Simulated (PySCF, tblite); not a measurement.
**C6H7BBrF: geometry, infrared bands and NMR shifts**

What infrared bands and NMR shifts should C6H7BBrF (`FBC#C[C@@H](Br)C1CC1`) show?

Programs: tblite 0.8.0 and PySCF 2.14.0, with density-fitted response routines of our own. Each step states its level of theory. These are calculated values for one molecule in the gas phase, unless marked as measured. Atoms count from 0, in the outputs and in this text.

**1. Starting geometry**

16 atoms, charge 0, multiplicity 1; geometry from: force field or distance geometry start.

Bonds of the start (Å): F0–B1 1.45, B1–C2 1.54, C2–C3 1.22, C3–C4 1.46, C4–Br5 1.93, C4–C6 1.50, C6–C7 1.52, C7–C8 1.54, C8–C6 1.49, B1–H9 1.20, C4–H10 1.13, C6–H11 1.12, C7–H12 1.10, C7–H13 1.09, C8–H14 1.10, C8–H15 1.11.

**2. Geometry optimisation with GFN2-xTB**

What the job is given:

```
{"job": {"kind": "relax", "xc": "GFN2-xTB", "basis": "xTB"}, "charge": 0, "multiplicity": 1}
F      3.697600     2.365900     0.335800
B      3.517600     0.939800     0.540000
C      2.188800     0.265300     0.154600
C      1.134800    -0.259800    -0.180300
C     -0.116900    -0.908400    -0.575900
Br     0.171700    -2.744800    -1.095600
C     -1.113800    -0.745700     0.535800
C     -1.396400     0.712100     0.877300
C     -2.444400    -0.178600     0.182400
H      4.489100     0.235000     0.479600
H     -0.575500    -0.382100    -1.468200
H     -1.066400    -1.443200     1.406800
H     -1.030500     1.511700     0.210100
H     -1.553700     0.930100     1.930300
H     -3.332500    -0.326800     0.817700
H     -2.577100     0.038400    -0.894400
```

The run is started by

```console
$ OMP_NUM_THREADS=1 python probes_run.py task.json out
```

This one command runs all jobs of the session in turn.

The program printed:

```text
step      E/eV     max force
  0    -718.35541    3.401
  1    -718.70932    2.171
  2    -718.61996    5.550
  3    -718.97695    0.838
  4    -719.01766    0.576
  5    -719.07387    0.753
  6    -719.08937    0.542
  7    -719.10399    0.347
  8    -719.11550    0.278
  9    -719.12172    0.235
 10    -719.12990    0.225
 11    -719.13462    0.149
 12    -719.13801    0.140
 13    -719.14095    0.157
 14    -719.14472    0.179
 15    -719.14874    0.211
 16    -719.15270    0.182
 17    -719.15612    0.143
 18    -719.15873    0.115
 19    -719.16047    0.096
 20    -719.16181    0.088
 21    -719.16309    0.100
 22    -719.16418    0.077
 23    -719.16497    0.069
 24    -719.16554    0.054
 25    -719.16598    0.050
 26    -719.16634    0.049
 27    -719.16666    0.057
 28    -719.16698    0.048
 29    -719.16731    0.043
 30    -719.16762    0.047
 31    -719.16789    0.039
 32    -719.16819    0.040
 33    -719.16854    0.052
 34    -719.16894    0.054
 35    -719.16928    0.052
 36    -719.16957    0.056
 37    -719.16991    0.053
 38    -719.17048    0.070
 39    -719.17139    0.081
 40    -719.17252    0.075
 41    -719.17355    0.077
 42    -719.17468    0.085
 43    -719.17610    0.106
 44    -719.17778    0.110
 45    -719.17996    0.122
 46    -719.18263    0.150
 47    -719.18585    0.148
 48    -719.18940    0.107
 49    -719.18789    0.246
 50    -719.19277    0.104
 51    -719.19382    0.103
 52    -719.19617    0.112
 53    -719.19742    0.089
 54    -719.19839    0.061
 55    -719.19914    0.048
 56    -719.19988    0.043
 57    -719.20040    0.049
 58    -719.20086    0.054
 59    -719.20131    0.042
 60    -719.20172    0.049
 61    -719.20205    0.040
 62    -719.20230    0.036
 63    -719.20252    0.037
 64    -719.20276    0.039
 65    -719.20304    0.039
 66    -719.20329    0.033
 67    -719.20348    0.035
 68    -719.20365    0.033
 69    -719.20382    0.035
 70    -719.20395    0.026
 71    -719.20404    0.025
 72    -719.20410    0.019
 73    -719.20417    0.026
 74    -719.20426    0.034
 75    -719.20440    0.035
 76    -719.20457    0.033
 77    -719.20473    0.028
 78    -719.20488    0.030
 79    -719.20503    0.033
 80    -719.20521    0.033
 81    -719.20540    0.033
 82    -719.20554    0.022
 83    -719.20562    0.019
 84    -719.20567    0.021
 85    -719.20573    0.026
 86    -719.20580    0.025
 87    -719.20586    0.016
 88    -719.20590    0.015
 89    -719.20592    0.014
 90    -719.20594    0.013
 91    -719.20598    0.016
 92    -719.20601    0.018
 93    -719.20605    0.017
 94    -719.20608    0.017
 95    -719.20611    0.018
 96    -719.20616    0.018
 97    -719.20622    0.019
 98    -719.20626    0.012
 99    -719.20628    0.011
100    -719.20630    0.012
101    -719.20631    0.012
102    -719.20633    0.010
103    -719.20636    0.013
104    -719.20639    0.023
105    -719.20644    0.026
106    -719.20649    0.022
107    -719.20655    0.014
108    -719.20658    0.018
109    -719.20660    0.051
110    -719.20663    0.008
```

Step by step: (not every step is listed) (the energy doesn't fall at every step)

```
step  energy from step 0 (eV)  largest force (eV/Å)
   0                   0.0000                3.4013
   1                  -0.3539                2.1709
   2                  -0.2645                5.5498
   3                  -0.6215                0.8380
   4                  -0.6622                0.5761
   5                  -0.7185                0.7535
   6                  -0.7340                0.5423
   7                  -0.7486                0.3467
   8                  -0.7601                0.2780
  17                  -0.8007                0.1434
  26                  -0.8109                0.0495
  35                  -0.8139                0.0525
  44                  -0.8224                0.1097
  53                  -0.8420                0.0894
  62                  -0.8469                0.0359
  71                  -0.8486                0.0246
  80                  -0.8498                0.0328
  89                  -0.8505                0.0139
  98                  -0.8509                0.0122
 105                  -0.8510                0.0260
 106                  -0.8511                0.0217
 107                  -0.8511                0.0143
 108                  -0.8512                0.0180
 109                  -0.8512                0.0511
 110                  -0.8512                0.0078
```

Distances of close pairs at the start and the end, largest changes first:

```
  bond  before (Å)  after (Å)  change (Å)
 F0–B1       1.452      1.316      -0.136
C4–Br5       1.930      2.015      +0.085
 C7–C8       1.541      1.497      -0.044
C4–H10       1.133      1.093      -0.040
C6–H11       1.117      1.084      -0.033
 C3–C4       1.464      1.435      -0.029
 B1–C2       1.539      1.510      -0.029
 B1–H9       1.202      1.174      -0.028
```

The end geometry stands in the next job.

**3. Vibrational analysis with GFN2-xTB**

What the job is given:

```
{"job": {"kind": "ir", "xc": "GFN2-xTB", "basis": "xTB"}, "charge": 0, "multiplicity": 1}
F      3.979087     1.933727     0.753143
B      3.769843     0.677730     0.421004
C      2.374324     0.233064     0.051847
C      1.255204    -0.109232    -0.251328
C     -0.065536    -0.562179    -0.583366
Br     0.034249    -2.491503    -1.155395
C     -1.018613    -0.433014     0.572218
C     -1.810800     0.835411     0.714860
C     -2.494401    -0.432212     0.307879
H      4.689915    -0.051482     0.430002
H     -0.439766    -0.046337    -1.471254
H     -0.666716    -0.913226     1.477629
H     -1.673435     1.608167    -0.026564
H     -1.977085     1.217774     1.709739
H     -3.137146    -0.924968     1.020340
H     -2.826723    -0.532777    -0.714682
```

The program printed:

```text
mode    cm-1     km/mol
  1      25.9      2.56
  2      40.7      0.30
  3      68.2      1.23
  4      96.4      0.80
  5     129.9      0.18
  6     152.9      0.61
  7     238.3      2.62
  8     273.8      1.79
  9     332.0      2.83
 10     383.6      4.04
 11     434.8      7.82
 12     508.1     11.05
 13     622.6      1.18
 14     715.5    107.18
 15     770.9     15.84
 16     797.5      3.80
 17     868.0      7.12
 18     880.4      3.54
 19     989.2      0.49
 20    1005.6     16.20
 21    1027.0     26.64
 22    1072.3      2.76
 23    1078.9      1.73
 24    1093.1      6.26
 25    1103.2      2.32
 26    1136.5     66.41
 27    1148.2      0.17
 28    1172.7      1.18
 29    1208.3     13.18
 30    1252.6     19.35
 31    1300.3    486.82
 32    1380.1      2.64
 33    1440.1      0.71
 34    1487.8      1.63
 35    2294.1    133.59
 36    2615.4    109.74
 37    2938.4      3.66
 38    3052.8     14.44
 39    3090.7     13.55
 40    3093.3     11.14
 41    3103.1     10.95
 42    3117.3     34.62
```

Which atoms move in the most intense modes:

```
cm⁻¹  km/mol                                   atoms
 716   107.2                        H9 53 %, B1 39 %
1027    26.6                                 H9 73 %
1136    66.4                                H10 60 %
1253    19.4              H11 49 %, C8 11 %, C7 11 %
1300   486.8                        B1 59 %, F0 14 %
2294   133.6                        C3 51 %, C2 48 %
2615   109.7                                 H9 92 %
3117    34.6  H14 39 %, H13 29 %, H15 11 %, H12 10 %
```

**4. NMR shieldings: PBE0/pcSseg-1**

The job, as its differences from that of step 3:

```diff
@@ -1,2 +1,2 @@
-{"job": {"kind": "ir", "xc": "GFN2-xTB", "basis": "xTB"}, "charge": 0, "multiplicity": 1}
+{"job": {"kind": "nmr", "xc": "PBE0", "basis": "pcSseg-1"}, "charge": 0, "multiplicity": 1}
 F      3.979087     1.933727     0.753143
```

With the program's defaults for keys left out, this is: GIAO PBE0/pcSseg-1 NMR shielding, non-relativistic, gas phase.

The program printed:

```text
coarse grid: 66200 points
cycle   1  E = -2930.5657137838  dE =  4.234e-02  |g| = 8.758e-01  |ddm| = 4.292e+00
cycle   2  E = -2930.4942301059  dE =  7.148e-02  |g| = 9.113e-01  |ddm| = 1.217e+00
cycle   3  E = -2930.6150671711  dE = -1.208e-01  |g| = 3.454e-01  |ddm| = 8.905e-01
cycle   4  E = -2930.6371494340  dE = -2.208e-02  |g| = 1.462e-01  |ddm| = 3.627e-01
cycle   5  E = -2930.6421310303  dE = -4.982e-03  |g| = 2.996e-02  |ddm| = 1.207e-01
cycle   6  E = -2930.6422763685  dE = -1.453e-04  |g| = 6.973e-03  |ddm| = 2.508e-02
cycle   7  E = -2930.6422875223  dE = -1.115e-05  |g| = 1.226e-03  |ddm| = 9.037e-03
cycle   8  E = -2930.6422878951  dE = -3.728e-07  |g| = 4.206e-04  |ddm| = 2.331e-03
final grid: 140744 points
cycle   9  E = -2930.6422929903  dE = -1.439e-08  |g| = 5.538e-04  |ddm| = 3.974e-03
cycle  10  E = -2930.6422929013  dE =  8.893e-08  |g| = 8.159e-04  |ddm| = 1.284e-03
cycle  11  E = -2930.6422930591  dE = -1.578e-07  |g| = 1.859e-04  |ddm| = 7.675e-04
cycle  12  E = -2930.6422930676  dE = -8.531e-09  |g| = 1.809e-05  |ddm| = 1.518e-04
cycle  13  E = -2930.6422930677  dE = -7.140e-11  |g| = 5.074e-06  |ddm| = 2.510e-05
converged SCF energy = -2930.6422930677

GIAO shielding tensors (ppm)
atom      isotropic    diamagn.    paramagn.     s11        s22        s33       span
  0 F      182.071     468.467    -286.396    -35.546     83.179    498.580    534.127
  1 B       61.175     194.307    -133.133     21.011     66.496     96.017     75.005
  2 C       85.522     257.653    -172.131     10.187     16.008    230.370    220.183
  3 C       67.487     264.941    -197.454    -24.532    -14.000    240.993    265.525
  4 C      127.735     239.001    -111.266     92.790    136.970    153.444     60.655
  5 Br    1817.367    3122.790   -1305.423    981.829   1465.744   3004.529   2022.700
  6 C      161.683     246.407     -84.725    124.414    152.767    207.868     83.454
  7 C      173.807     250.309     -76.502    147.112    174.116    200.191     53.079
  8 C      176.025     255.294     -79.269    145.117    176.481    206.477     61.360
  9 H       26.718      28.378      -1.660     24.506     25.819     29.829      5.323
 10 H       27.957      28.660      -0.703     24.020     27.433     32.419      8.398
 11 H       30.218      30.714      -0.496     24.253     29.237     37.164     12.911
 12 H       31.090      30.712       0.378     25.890     28.544     38.836     12.946
 13 H       30.801      29.877       0.924     25.376     26.054     40.972     15.596
 14 H       30.862      29.929       0.932     25.580     26.122     40.883     15.303
 15 H       31.206      30.861       0.345     26.189     28.851     38.577     12.389
```

Wall time 58 s (1 thread of Intel Xeon Platinum 8259CL at 2.50GHz, shared host); peak memory 1 GiB.

The references, computed at this level on geometries of the same kind, shield at (ppm): 1H TMS 31.72, 13C TMS 186.9, 19F CFCl3 170.9, 11B BF3·OEt2 100.1, 79Br HBr 2622. Their shielding less the atom's gives the shift. The references are single molecules in the gas phase, so shifts against H2O, NH3, PH3, H3PO4 or CFCl3 are not on the usual liquid scales and can be off by tens of ppm.

```csv
atoms,environment,σ (ppm),δ (ppm),δ scaled to CDCl3
C3,alkyne carbon,67.5,119.4,114.7
C2,alkyne carbon,85.5,101.4,97.1
C4,propargylic sp3 CH bonded to Br,127.7,59.2,41.0
C6,three-membered-ring carbon,161.7,25.2,22.7
C7,three-membered-ring carbon,173.8,13.1,10.9
C8,three-membered-ring carbon,176.0,10.9,8.7
H9,"hydrogen on a boron bonded to C, F",26.72,5.00,–
H10,hydrogen on a propargylic sp3 CH bonded to Br,27.96,3.76,3.65
H11,hydrogen on a three-membered-ring carbon,30.22,1.50,1.52
H13,hydrogen on a three-membered-ring carbon,30.80,0.92,0.97
H14,hydrogen on a three-membered-ring carbon,30.86,0.86,0.91
H12,hydrogen on a three-membered-ring carbon,31.09,0.63,0.70
H15,hydrogen on a three-membered-ring carbon,31.21,0.51,0.59
F0,fluorine bonded to B,182.1,-11.1,–
B1,"boron bonded to C, F, H",61.2,38.9,–
Br5,bromine bonded to C,1817,805,–
```

The scaled column applies a straight-line fit of computed shieldings to shifts measured in CDCl3, with any fitted terms for Cl, Br or S neighbours, and one for carbons that bear F (root-mean-square error 0.16 ppm for H, 1.9 ppm for C).

Charges from the same density, by scheme (e):

```csv
atoms,Mulliken,IAO,Hirshfeld,ESP fit
F0,-0.28,-0.29,-0.12,-0.29
B1,0.46,0.40,0.24,0.71
C2,-0.28,-0.18,-0.12,-0.52
C3,0.30,0.03,-0.01,0.48
C4,-0.34,-0.13,0.02,-1.01
Br5,-0.11,-0.09,-0.06,0.00
C6,-0.21,-0.13,-0.04,0.14
C7,-0.17,-0.29,-0.08,-0.29
C8,-0.17,-0.29,-0.08,-0.39
```

Mayer bond orders: F0–B1 1.16, B1–C2 1.10, C2–C3 2.43, C3–C4 0.89, C4–Br5 1.05, C4–C6 0.97, C6–C7 0.92, C7–C8 0.99, C8–C6 0.95.

Ring of atoms C6, C7, C8: NICS(0) -42.9, NICS(1) -8.5, NICS(1)zz -21.3 ppm (means of both faces).

In rings of three or four atoms NICS is ruled by the nearby σ bonds, so it says little on aromaticity.

**5. What came out**

```
                                   quantity                                         value
  strongest single infrared mode (GFN2-xTB)                         1300 cm⁻¹, 487 km/mol
               zero-point energy (GFN2-xTB)                                 70.8 kcal/mol
     13C shifts against TMS (PBE0/pcSseg-1)      119.4, 101.4, 59.2, 25.2, 13.1, 10.9 ppm
      1H shifts against TMS (PBE0/pcSseg-1)  5.00, 3.76, 1.50, 0.92, 0.86, 0.63, 0.51 ppm
   19F shifts against CFCl3 (PBE0/pcSseg-1)                                     -11.1 ppm
11B shifts against BF3·OEt2 (PBE0/pcSseg-1)                                      38.9 ppm
    79Br shifts against HBr (PBE0/pcSseg-1)                                       805 ppm
```

**Reading.** Over 110 steps the energy fell by 0.851 eV; of the close pairs, F0–B1 changed most, 1.452 to 1.316 Å. No mode is imaginary among the 42: a minimum at this level. The strongest single mode, at 1300 cm⁻¹, moves mainly B1. Unscaled tight-binding wavenumbers are off by several per cent, some by more. Its intensities can rank the bands wrongly. C4 stands next to heavy halogen, whose spin-orbit shielding this run leaves out, so the computed shift lies too far downfield, most of all for carbon beside Br or I. At PBE0/pcSseg-1: The largest span, 2023 ppm, is at Br5, where the paramagnetic term is -1305 ppm. Spin-orbit coupling is left out, which matters for shieldings and couplings at and beside the heavy atoms.
